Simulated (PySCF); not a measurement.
**H₅NO₂Si: NMR shifts at several levels of theory**

Aim: compute the NMR shifts of H₅NO₂Si (`N[SiH](O)O`) at several levels, and see how far they spread and what each costs.

The runs use PySCF 2.14.0, with density-fitted response routines of our own; the level of theory stands in each step. All values are computed, except where a source is named. Atoms are numbered from 0 throughout.

### 1 The molecule as given

9 atoms, charge 0, multiplicity 1; geometry from: PBE0-D3(BJ)/def2-SVP.

Bonds of the start (Å): N0–Si1 1.73, Si1–O2 1.66, Si1–O3 1.66, N0–H4 1.01, N0–H5 1.01, Si1–H6 1.48, O2–H7 0.96, O3–H8 0.96.

### 2 NMR shieldings: PBE0/pcSseg-2

What the job is given:

```
{"job": {"kind": "nmr", "xc": "PBE0", "basis": "pcSseg-2", "pop": false}, "charge": 0, "multiplicity": 1}
N      1.214440     0.034688    -0.363156
Si    -0.276546    -0.096593     0.498048
O     -1.020663     1.381808     0.376567
O     -1.099334    -1.376951    -0.162859
H      1.815516     0.833921    -0.192109
H      1.771959    -0.796971    -0.527671
H     -0.252748    -0.384460     1.949052
H     -0.982795     1.791173    -0.493232
H     -1.119455    -1.406567    -1.124209
```

Method: GIAO PBE0/pcSseg-2 NMR shielding, non-relativistic, gas phase.

Started as:

```console
> OMP_NUM_THREADS=1 python probes_run.py task.json out
```

The driver reads the jobs from task.json and runs them one after another.

The program printed:

```text
coarse grid: 7960 points
cycle   1  E = -497.4195394713  dE =  3.891e-01  |g| = 1.026e+00  |ddm| = 2.126e+00
cycle   2  E = -497.1790161720  dE =  2.405e-01  |g| = 1.533e+00  |ddm| = 1.421e+00
cycle   3  E = -497.6047452753  dE = -4.257e-01  |g| = 9.803e-02  |ddm| = 9.466e-01
cycle   4  E = -497.6059226493  dE = -1.177e-03  |g| = 5.799e-02  |ddm| = 7.362e-02
cycle   5  E = -497.6065868250  dE = -6.642e-04  |g| = 7.899e-03  |ddm| = 3.404e-02
cycle   6  E = -497.6065986743  dE = -1.185e-05  |g| = 1.132e-03  |ddm| = 6.435e-03
cycle   7  E = -497.6065989292  dE = -2.549e-07  |g| = 3.847e-04  |ddm| = 1.224e-03
final grid: 72200 points
cycle   8  E = -497.6033297721  dE = -5.352e-05  |g| = 7.086e-03  |ddm| = 1.665e-02
cycle   9  E = -497.6033173196  dE =  1.245e-05  |g| = 1.064e-02  |ddm| = 8.887e-03
cycle  10  E = -497.6033389803  dE = -2.166e-05  |g| = 4.642e-04  |ddm| = 5.568e-03
cycle  11  E = -497.6033390041  dE = -2.378e-08  |g| = 2.708e-04  |ddm| = 3.976e-04
cycle  12  E = -497.6033390168  dE = -1.279e-08  |g| = 6.094e-05  |ddm| = 1.635e-04
cycle  13  E = -497.6033390175  dE = -6.183e-10  |g| = 9.709e-06  |ddm| = 3.720e-05
converged SCF energy = -497.6033390175

GIAO shielding tensors (ppm)
atom      isotropic    diamagn.    paramagn.     s11        s22        s33       span
  0 N      228.610     318.891     -90.281    204.380    219.222    262.229     57.849
  1 Si     380.025     875.280    -495.255    365.515    378.703    395.857     30.342
  2 O      259.633     386.110    -126.477    225.680    245.879    307.341     81.661
  3 O      260.032     385.978    -125.946    225.750    247.043    307.304     81.554
  4 H       30.546      31.905      -1.359     24.314     26.470     40.855     16.540
  5 H       30.513      31.851      -1.338     24.283     26.391     40.867     16.583
  6 H       26.497      28.513      -2.017     23.572     23.731     32.187      8.615
  7 H       29.859      32.205      -2.347     23.138     25.147     41.290     18.152
  8 H       29.859      32.165      -2.306     23.138     25.048     41.389     18.251
```

It took 15 s on 1 thread of Arm Neoverse V1, shared host; peak memory 0.94 GiB.

The references, computed at this level on geometries of the same kind, shield at (ppm): 1H TMS 31.25, 29Si TMS 341.3, 15N NH3 261.7, 17O H2O 328.2. Their shielding less the atom's gives the shift. The references are single molecules in the gas phase, so shifts against H2O, NH3, PH3, H3PO4 or CFCl3 are not on the usual liquid scales and can be off by tens of ppm. Atoms listed in one row are averaged.

```tsv
atoms	environment	σ (ppm)	δ (ppm)
H6	hydrogen on a silicon bonded to N, 2 O	26.50	4.75
H7, H8	hydrogen on an oxygen bonded to Si	29.86	1.39
H4, H5	hydrogen on a nitrogen bonded to Si	30.53	0.72
N0	nitrogen bonded to Si, 2 H	228.6	33.1
Si1	silicon bonded to N, 2 O, H	380.0	-38.7
O2, O3	oxygen bonded to Si, H	259.8	68.3
```

### 3 Shielding tensors: mPW1PW91/pcSseg-2

Settings changed since step 2:

```diff
@@ -1,2 +1,2 @@
-{"job": {"kind": "nmr", "xc": "PBE0", "basis": "pcSseg-2", "pop": false}, "charge": 0, "multiplicity": 1}
+{"job": {"kind": "nmr", "xc": "mPW1PW91", "basis": "pcSseg-2", "pop": false}, "charge": 0, "multiplicity": 1}
 N      1.214440     0.034688    -0.363156
```

Method: GIAO mPW1PW91/pcSseg-2 NMR shielding, non-relativistic, gas phase.

The program printed:

```text
coarse grid: 7960 points
cycle   1  E = -497.7153623005  dE =  3.941e-01  |g| = 1.050e+00  |ddm| = 2.126e+00
cycle   2  E = -497.4668599301  dE =  2.485e-01  |g| = 1.562e+00  |ddm| = 1.442e+00
cycle   3  E = -497.9080881415  dE = -4.412e-01  |g| = 9.992e-02  |ddm| = 9.682e-01
cycle   4  E = -497.9093128524  dE = -1.225e-03  |g| = 5.953e-02  |ddm| = 7.597e-02
cycle   5  E = -497.9100120025  dE = -6.992e-04  |g| = 7.775e-03  |ddm| = 3.434e-02
cycle   6  E = -497.9100235332  dE = -1.153e-05  |g| = 1.198e-03  |ddm| = 6.564e-03
cycle   7  E = -497.9100238212  dE = -2.880e-07  |g| = 4.028e-04  |ddm| = 1.266e-03
final grid: 72200 points
cycle   8  E = -497.9067664112  dE = -4.969e-05  |g| = 4.766e-03  |ddm| = 1.664e-02
cycle   9  E = -497.9067615357  dE =  4.875e-06  |g| = 6.811e-03  |ddm| = 6.020e-03
cycle  10  E = -497.9067707694  dE = -9.234e-06  |g| = 4.035e-04  |ddm| = 3.647e-03
cycle  11  E = -497.9067707856  dE = -1.614e-08  |g| = 2.854e-04  |ddm| = 3.678e-04
cycle  12  E = -497.9067707992  dE = -1.368e-08  |g| = 4.812e-05  |ddm| = 1.572e-04
cycle  13  E = -497.9067707996  dE = -3.956e-10  |g| = 9.371e-06  |ddm| = 3.515e-05
converged SCF energy = -497.9067707996

GIAO shielding tensors (ppm)
atom      isotropic    diamagn.    paramagn.     s11        s22        s33       span
  0 N      228.225     318.906     -90.681    203.995    219.369    261.311     57.316
  1 Si     379.779     875.369    -495.590    365.494    378.058    395.784     30.290
  2 O      259.832     386.034    -126.202    226.246    246.103    307.148     80.902
  3 O      260.227     385.905    -125.678    226.301    247.256    307.124     80.823
  4 H       30.604      31.916      -1.312     24.371     26.572     40.870     16.500
  5 H       30.572      31.862      -1.291     24.339     26.493     40.882     16.543
  6 H       26.585      28.558      -1.974     23.663     23.830     32.261      8.598
  7 H       29.910      32.207      -2.296     23.179     25.224     41.328     18.149
  8 H       29.910      32.166      -2.256     23.179     25.126     41.426     18.247
```

Run time: 15 s. Hardware: 1 thread of Arm Neoverse V1, shared host; peak memory 0.94 GiB.

Key values: δ N0 32.3, Si1 -39.8, O2 67.1, H6 4.71, H7 1.38 ppm (means over like atoms).

### 4 NMR shieldings: WP04/pcSseg-2

Settings changed since step 3:

```diff
@@ -1,2 +1,2 @@
-{"job": {"kind": "nmr", "xc": "mPW1PW91", "basis": "pcSseg-2", "pop": false}, "charge": 0, "multiplicity": 1}
+{"job": {"kind": "nmr", "xc": "WP04", "basis": "pcSseg-2", "pop": false}, "charge": 0, "multiplicity": 1}
 N      1.214440     0.034688    -0.363156
```

Method: GIAO WP04/pcSseg-2 NMR shielding, non-relativistic, gas phase.

The program printed:

```text
coarse grid: 7960 points
cycle   1  E = -504.9831821132  dE =  5.319e-01  |g| = 1.551e+00  |ddm| = 2.131e+00
cycle   2  E = -504.1398463991  dE =  8.433e-01  |g| = 2.544e+00  |ddm| = 2.248e+00
cycle   3  E = -505.3835181769  dE = -1.244e+00  |g| = 2.059e-01  |ddm| = 1.735e+00
cycle   4  E = -505.3869091345  dE = -3.391e-03  |g| = 1.588e-01  |ddm| = 1.725e-01
cycle   5  E = -505.3918707629  dE = -4.962e-03  |g| = 1.282e-02  |ddm| = 7.991e-02
cycle   6  E = -505.3919002811  dE = -2.952e-05  |g| = 3.290e-03  |ddm| = 1.280e-02
cycle   7  E = -505.3919025140  dE = -2.233e-06  |g| = 7.705e-04  |ddm| = 3.206e-03
final grid: 72200 points
cycle   8  E = -505.3882542536  dE = -8.701e-05  |g| = 6.447e-03  |ddm| = 2.283e-02
cycle   9  E = -505.3882449458  dE =  9.308e-06  |g| = 9.189e-03  |ddm| = 8.236e-03
cycle  10  E = -505.3882619441  dE = -1.700e-05  |g| = 1.034e-03  |ddm| = 4.992e-03
cycle  11  E = -505.3882621203  dE = -1.763e-07  |g| = 3.881e-04  |ddm| = 8.325e-04
cycle  12  E = -505.3882621438  dE = -2.342e-08  |g| = 1.529e-04  |ddm| = 2.499e-04
cycle  13  E = -505.3882621474  dE = -3.640e-09  |g| = 2.393e-05  |ddm| = 8.326e-05
cycle  14  E = -505.3882621475  dE = -1.016e-10  |g| = 2.684e-06  |ddm| = 1.626e-05
converged SCF energy = -505.3882621475

GIAO shielding tensors (ppm)
atom      isotropic    diamagn.    paramagn.     s11        s22        s33       span
  0 N      221.248     319.598     -98.351    195.247    217.601    250.895     55.649
  1 Si     384.341     877.107    -492.766    372.670    379.030    401.323     28.652
  2 O      261.766     387.935    -126.169    231.913    244.431    308.954     77.041
  3 O      262.110     387.786    -125.675    231.856    245.369    309.106     77.249
  4 H       30.943      32.129      -1.186     24.721     27.377     40.731     16.009
  5 H       30.910      32.071      -1.161     24.690     27.300     40.740     16.050
  6 H       27.493      29.248      -1.756     24.601     24.790     33.086      8.485
  7 H       30.228      32.345      -2.117     23.469     25.731     41.484     18.015
  8 H       30.228      32.301      -2.073     23.475     25.636     41.572     18.097
```

Wall time 16 s (1 thread of Arm Neoverse V1, shared host); peak memory 0.95 GiB.

Key values: δ N0 23.5, Si1 -56.3, O2 52.1, H6 4.12, H7 1.38 ppm (means over like atoms).

### 5 Nuclear shieldings: B97-2/pcSseg-2

Settings changed since step 4:

```diff
@@ -1,2 +1,2 @@
-{"job": {"kind": "nmr", "xc": "WP04", "basis": "pcSseg-2", "pop": false}, "charge": 0, "multiplicity": 1}
+{"job": {"kind": "nmr", "xc": "B97-2", "basis": "pcSseg-2", "pop": false}, "charge": 0, "multiplicity": 1}
 N      1.214440     0.034688    -0.363156
```

Level: GIAO B97-2/pcSseg-2 NMR shielding, non-relativistic, gas phase.

The program printed:

```text
coarse grid: 7960 points
cycle   1  E = -497.6827389047  dE =  3.977e-01  |g| = 1.069e+00  |ddm| = 2.132e+00
cycle   2  E = -497.3923505606  dE =  2.904e-01  |g| = 1.633e+00  |ddm| = 1.527e+00
cycle   3  E = -497.8849747097  dE = -4.926e-01  |g| = 1.043e-01  |ddm| = 1.049e+00
cycle   4  E = -497.8862603245  dE = -1.286e-03  |g| = 6.664e-02  |ddm| = 8.497e-02
cycle   5  E = -497.8871488686  dE = -8.885e-04  |g| = 7.798e-03  |ddm| = 3.819e-02
cycle   6  E = -497.8871607307  dE = -1.186e-05  |g| = 1.402e-03  |ddm| = 7.166e-03
cycle   7  E = -497.8871611299  dE = -3.992e-07  |g| = 4.728e-04  |ddm| = 1.521e-03
final grid: 72200 points
cycle   8  E = -497.8867075296  dE = -6.730e-05  |g| = 3.686e-03  |ddm| = 1.942e-02
cycle   9  E = -497.8867075741  dE = -4.456e-08  |g| = 2.500e-03  |ddm| = 2.668e-03
cycle  10  E = -497.8867082559  dE = -6.818e-07  |g| = 1.216e-03  |ddm| = 1.787e-03
cycle  11  E = -497.8867085411  dE = -2.852e-07  |g| = 1.363e-04  |ddm| = 6.961e-04
cycle  12  E = -497.8867085435  dE = -2.460e-09  |g| = 5.682e-05  |ddm| = 1.090e-04
cycle  13  E = -497.8867085441  dE = -5.975e-10  |g| = 1.278e-05  |ddm| = 3.361e-05
converged SCF energy = -497.8867085441

GIAO shielding tensors (ppm)
atom      isotropic    diamagn.    paramagn.     s11        s22        s33       span
  0 N      229.105     318.962     -89.857    204.597    221.207    261.510     56.913
  1 Si     389.337     875.525    -486.188    375.317    387.893    404.802     29.485
  2 O      262.234     386.241    -124.006    230.121    247.802    308.779     78.658
  3 O      262.614     386.103    -123.489    230.145    248.920    308.777     78.632
  4 H       30.695      32.001      -1.306     24.462     26.700     40.923     16.461
  5 H       30.662      31.947      -1.284     24.431     26.621     40.935     16.504
  6 H       26.713      28.698      -1.985     23.800     23.954     32.385      8.585
  7 H       30.026      32.329      -2.302     23.290     25.349     41.441     18.151
  8 H       30.027      32.288      -2.261     23.291     25.251     41.538     18.248
```

Run time: 16 s. Hardware: 1 thread of Arm Neoverse V1, shared host; peak memory 0.95 GiB.

In short: δ N0 30.5, Si1 -41.7, O2 63.8, H6 4.65, H7 1.33 ppm (means over like atoms).

### 6 NMR shieldings: BHandHLYP/pcSseg-2

Settings changed since step 5:

```diff
@@ -1,2 +1,2 @@
-{"job": {"kind": "nmr", "xc": "B97-2", "basis": "pcSseg-2", "pop": false}, "charge": 0, "multiplicity": 1}
+{"job": {"kind": "nmr", "xc": "BHandHLYP", "basis": "pcSseg-2", "pop": false}, "charge": 0, "multiplicity": 1}
 N      1.214440     0.034688    -0.363156
```

Level: GIAO BHandHLYP/pcSseg-2 NMR shielding, non-relativistic, gas phase.

The program printed:

```text
coarse grid: 7960 points
cycle   1  E = -497.6945352236  dE =  3.391e-01  |g| = 9.283e-01  |ddm| = 2.100e+00
cycle   2  E = -497.6551179201  dE =  3.942e-02  |g| = 1.059e+00  |ddm| = 1.007e+00
cycle   3  E = -497.8478012457  dE = -1.927e-01  |g| = 6.120e-02  |ddm| = 5.603e-01
cycle   4  E = -497.8482947462  dE = -4.935e-04  |g| = 3.270e-02  |ddm| = 4.036e-02
cycle   5  E = -497.8485022451  dE = -2.075e-04  |g| = 6.581e-03  |ddm| = 2.018e-02
cycle   6  E = -497.8485108614  dE = -8.616e-06  |g| = 5.128e-04  |ddm| = 4.224e-03
final grid: 72200 points
cycle   7  E = -497.8469735736  dE = -2.141e-05  |g| = 2.637e-03  |ddm| = 1.040e-02
cycle   8  E = -497.8469736922  dE = -1.187e-07  |g| = 2.505e-03  |ddm| = 2.597e-03
cycle   9  E = -497.8469748841  dE = -1.192e-06  |g| = 2.260e-04  |ddm| = 1.240e-03
cycle  10  E = -497.8469748957  dE = -1.164e-08  |g| = 7.591e-05  |ddm| = 1.857e-04
cycle  11  E = -497.8469748967  dE = -1.005e-09  |g| = 2.363e-05  |ddm| = 5.650e-05
cycle  12  E = -497.8469748968  dE = -1.025e-10  |g| = 1.101e-05  |ddm| = 1.748e-05
converged SCF energy = -497.8469748968

GIAO shielding tensors (ppm)
atom      isotropic    diamagn.    paramagn.     s11        s22        s33       span
  0 N      230.900     318.203     -87.303    206.732    223.590    262.378     55.646
  1 Si     391.462     873.565    -482.103    382.496    386.076    405.813     23.317
  2 O      265.821     386.469    -120.648    233.930    250.292    313.242     79.312
  3 O      266.193     386.325    -120.132    233.940    251.368    313.271     79.331
  4 H       30.697      32.023      -1.326     24.297     26.645     41.148     16.851
  5 H       30.661      31.968      -1.307     24.263     26.564     41.156     16.893
  6 H       26.961      28.580      -1.619     23.982     24.200     32.700      8.718
  7 H       29.935      32.227      -2.292     22.970     25.129     41.705     18.734
  8 H       29.934      32.188      -2.254     22.973     25.032     41.798     18.825
```

Wall time 16 s (1 thread of Arm Neoverse V1, shared host); peak memory 0.95 GiB.

Key values: δ N0 28.9, Si1 -45.7, O2 60.6, H6 4.49, H7 1.51 ppm (means over like atoms).

### 7 NMR shieldings: CAM-B3LYP/pcSseg-2

Settings changed since step 6:

```diff
@@ -1,2 +1,2 @@
-{"job": {"kind": "nmr", "xc": "BHandHLYP", "basis": "pcSseg-2", "pop": false}, "charge": 0, "multiplicity": 1}
+{"job": {"kind": "nmr", "xc": "CAM-B3LYP", "basis": "pcSseg-2", "pop": false}, "charge": 0, "multiplicity": 1}
 N      1.214440     0.034688    -0.363156
```

Level: GIAO CAM-B3LYP/pcSseg-2 NMR shielding, non-relativistic, gas phase.

The program printed:

```text
coarse grid: 7960 points
cycle   1  E = -497.7103410898  dE =  3.675e-01  |g| = 1.033e+00  |ddm| = 2.100e+00
cycle   2  E = -497.6057405891  dE =  1.046e-01  |g| = 1.314e+00  |ddm| = 1.177e+00
cycle   3  E = -497.8970747261  dE = -2.913e-01  |g| = 7.514e-02  |ddm| = 6.791e-01
cycle   4  E = -497.8977801063  dE = -7.054e-04  |g| = 4.176e-02  |ddm| = 4.927e-02
cycle   5  E = -497.8981119282  dE = -3.318e-04  |g| = 7.753e-03  |ddm| = 2.502e-02
cycle   6  E = -497.8981239420  dE = -1.201e-05  |g| = 7.065e-04  |ddm| = 5.452e-03
cycle   7  E = -497.8981241189  dE = -1.769e-07  |g| = 1.596e-04  |ddm| = 1.404e-03
final grid: 72200 points
cycle   8  E = -497.8962200620  dE = -3.847e-05  |g| = 3.553e-03  |ddm| = 1.229e-02
cycle   9  E = -497.8962197965  dE =  2.655e-07  |g| = 3.747e-03  |ddm| = 3.544e-03
cycle  10  E = -497.8962223070  dE = -2.511e-06  |g| = 3.077e-04  |ddm| = 1.718e-03
cycle  11  E = -497.8962223236  dE = -1.657e-08  |g| = 1.100e-04  |ddm| = 2.451e-04
cycle  12  E = -497.8962223254  dE = -1.837e-09  |g| = 2.520e-05  |ddm| = 8.009e-05
cycle  13  E = -497.8962223255  dE = -1.152e-10  |g| = 1.586e-05  |ddm| = 2.358e-05
converged SCF energy = -497.8962223255

GIAO shielding tensors (ppm)
atom      isotropic    diamagn.    paramagn.     s11        s22        s33       span
  0 N      228.164     317.662     -89.498    202.732    219.151    262.609     59.877
  1 Si     371.333     874.442    -503.109    358.254    368.595    387.151     28.897
  2 O      260.150     385.969    -125.819    226.182    244.863    309.405     83.224
  3 O      260.531     385.814    -125.282    226.227    246.019    309.348     83.121
  4 H       30.610      32.065      -1.455     24.397     26.577     40.856     16.459
  5 H       30.576      32.010      -1.434     24.365     26.497     40.865     16.500
  6 H       26.663      28.510      -1.847     23.734     23.926     32.330      8.597
  7 H       29.854      32.322      -2.468     23.165     25.145     41.252     18.087
  8 H       29.854      32.282      -2.428     23.165     25.048     41.350     18.186
```

Wall time 22 s (1 thread of Arm Neoverse V1, shared host); peak memory 0.99 GiB.

Key values: δ N0 33.7, Si1 -42.4, O2 69.4, H6 4.67, H7 1.48 ppm (means over like atoms).

### 8 Nuclear shieldings: wB97X-D/pcSseg-2

Settings changed since step 7:

```diff
@@ -1,2 +1,2 @@
-{"job": {"kind": "nmr", "xc": "CAM-B3LYP", "basis": "pcSseg-2", "pop": false}, "charge": 0, "multiplicity": 1}
+{"job": {"kind": "nmr", "xc": "wB97X-D", "basis": "pcSseg-2", "pop": false}, "charge": 0, "multiplicity": 1}
 N      1.214440     0.034688    -0.363156
```

With the program's defaults for keys left out, this is: GIAO wB97X-D/pcSseg-2 NMR shielding, non-relativistic, gas phase.

The program printed:

```text
coarse grid: 7960 points
cycle   1  E = -497.7018668185  dE =  3.440e-01  |g| = 1.013e+00  |ddm| = 2.096e+00
cycle   2  E = -497.6678818616  dE =  3.398e-02  |g| = 1.148e+00  |ddm| = 1.045e+00
cycle   3  E = -497.8839687174  dE = -2.161e-01  |g| = 6.696e-02  |ddm| = 5.599e-01
cycle   4  E = -497.8846363225  dE = -6.676e-04  |g| = 3.605e-02  |ddm| = 4.878e-02
cycle   5  E = -497.8848955081  dE = -2.592e-04  |g| = 8.103e-03  |ddm| = 2.459e-02
cycle   6  E = -497.8849106239  dE = -1.512e-05  |g| = 9.059e-04  |ddm| = 7.649e-03
cycle   7  E = -497.8849110469  dE = -4.230e-07  |g| = 2.251e-04  |ddm| = 2.574e-03
final grid: 72200 points
cycle   8  E = -497.8820406752  dE = -7.842e-05  |g| = 7.835e-03  |ddm| = 2.178e-02
cycle   9  E = -497.8820405781  dE =  9.712e-08  |g| = 8.073e-03  |ddm| = 7.061e-03
cycle  10  E = -497.8820518558  dE = -1.128e-05  |g| = 2.785e-04  |ddm| = 3.351e-03
cycle  11  E = -497.8820518836  dE = -2.781e-08  |g| = 1.392e-04  |ddm| = 4.786e-04
cycle  12  E = -497.8820518873  dE = -3.739e-09  |g| = 5.684e-05  |ddm| = 1.352e-04
cycle  13  E = -497.8820518881  dE = -7.695e-10  |g| = 1.981e-05  |ddm| = 6.272e-05
converged SCF energy = -497.8820518881

GIAO shielding tensors (ppm)
atom      isotropic    diamagn.    paramagn.     s11        s22        s33       span
  0 N      229.396     318.877     -89.481    204.771    221.554    261.862     57.091
  1 Si     379.938     875.029    -495.092    366.242    377.960    395.610     29.368
  2 O      261.932     385.750    -123.818    228.745    248.104    308.949     80.204
  3 O      262.344     385.618    -123.274    228.822    249.254    308.958     80.136
  4 H       30.640      31.940      -1.299     24.389     26.608     40.925     16.536
  5 H       30.607      31.885      -1.278     24.357     26.530     40.935     16.578
  6 H       26.705      28.610      -1.905     23.764     23.965     32.385      8.621
  7 H       29.946      32.155      -2.209     23.180     25.252     41.405     18.226
  8 H       29.945      32.116      -2.171     23.178     25.154     41.502     18.324
```

Wall time 21 s (1 thread of Arm Neoverse V1, shared host); peak memory 0.97 GiB.

In short: δ N0 30.7, Si1 -39.2, O2 64.7, H6 4.65, H7 1.41 ppm (means over like atoms).

(Part 1 of 2 ends here.)
